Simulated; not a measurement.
This script drives the Python package of the program (0.2.0).

`ch3f2isi.xyz`
```text
8

C    -0.66790   -0.46360    0.60040
Si    0.62840    0.16930   -0.51510
F     2.01250   -0.25120    0.09580
F     0.53970   -0.49390   -1.96050
I     0.53770    2.59710   -0.75450
H    -0.68630   -1.49150    0.69680
H    -0.60780    0.01610    1.59460
H    -1.66420   -0.13930    0.18670
```

The script, `run_bde.py`:
```python
"""Cost of removing each kind of hydrogen from CH3F2ISi, fragments frozen."""

from dataclasses import dataclass

import dft as az


@dataclass
class Options:
    basis: str = "def2-TZVP"
    functional: str = "r2scan"


cfg = Options()


def energy_of(molecule, charge=0, unpaired=0):
    calc = molecule.calculation().basis(gaussian=cfg.basis).functional(cfg.functional)
    if charge:
        calc = calc.charge(charge)
    if unpaired:
        calc = calc.spin("collinear", total=unpaired)
    report = calc.run().report
    if report["published_state_doubts"]:
        print("  doubts:", report["published_state_doubts"])
    return report["free_energy_ev"]

def without(molecule, index):
    rest = az.Crystal.molecule()
    for i, site in enumerate(molecule.cartesian_sites):
        if i != index:
            rest = rest.atom(site.symbol, site.position_ang)
    return rest

geometry = az.Crystal.molecule_from_extxyz("ch3f2isi.xyz")

whole = energy_of(geometry, 0)
hydrogen = energy_of(az.Crystal.molecule().atom("H", (0, 0, 0)), 0, 1)
print(f"E(molecule) = {whole:.5f} eV, E(H) = {hydrogen:.5f} eV")
for index in [7]:
    radical = energy_of(without(geometry, index), 0, 1)
    print(f"H{index}: homolysis {96.485332 * (radical + hydrogen - whole):.1f} kJ/mol")
```

It is started by `python run_bde.py`. How long does it take on 1 thread of Arm Neoverse V1, on a shared host, and how much memory does it need?

It took about 44 s, with a peak of 0.39 GiB, for 3 runs of the engine.

```console
$ python run_bde.py
E(molecule) = -22506.45091 eV, E(H) = -13.60370 eV
H7: homolysis 460.2 kJ/mol
```

Caveats:
- Total energies depend on the basis set; only differences at equal settings carry meaning.
- The geometry is a force-field or estimated start, not a minimum of this method, and the basis set is short of its limit. All parts are taken at fixed geometry, without zero-point energy.
- def2 sets replace the cores of elements past krypton by effective core potentials.
- The spin-orbit lowering of heavy atoms is left out.

(Lines on the test bed's own set-up are left out of the output.)
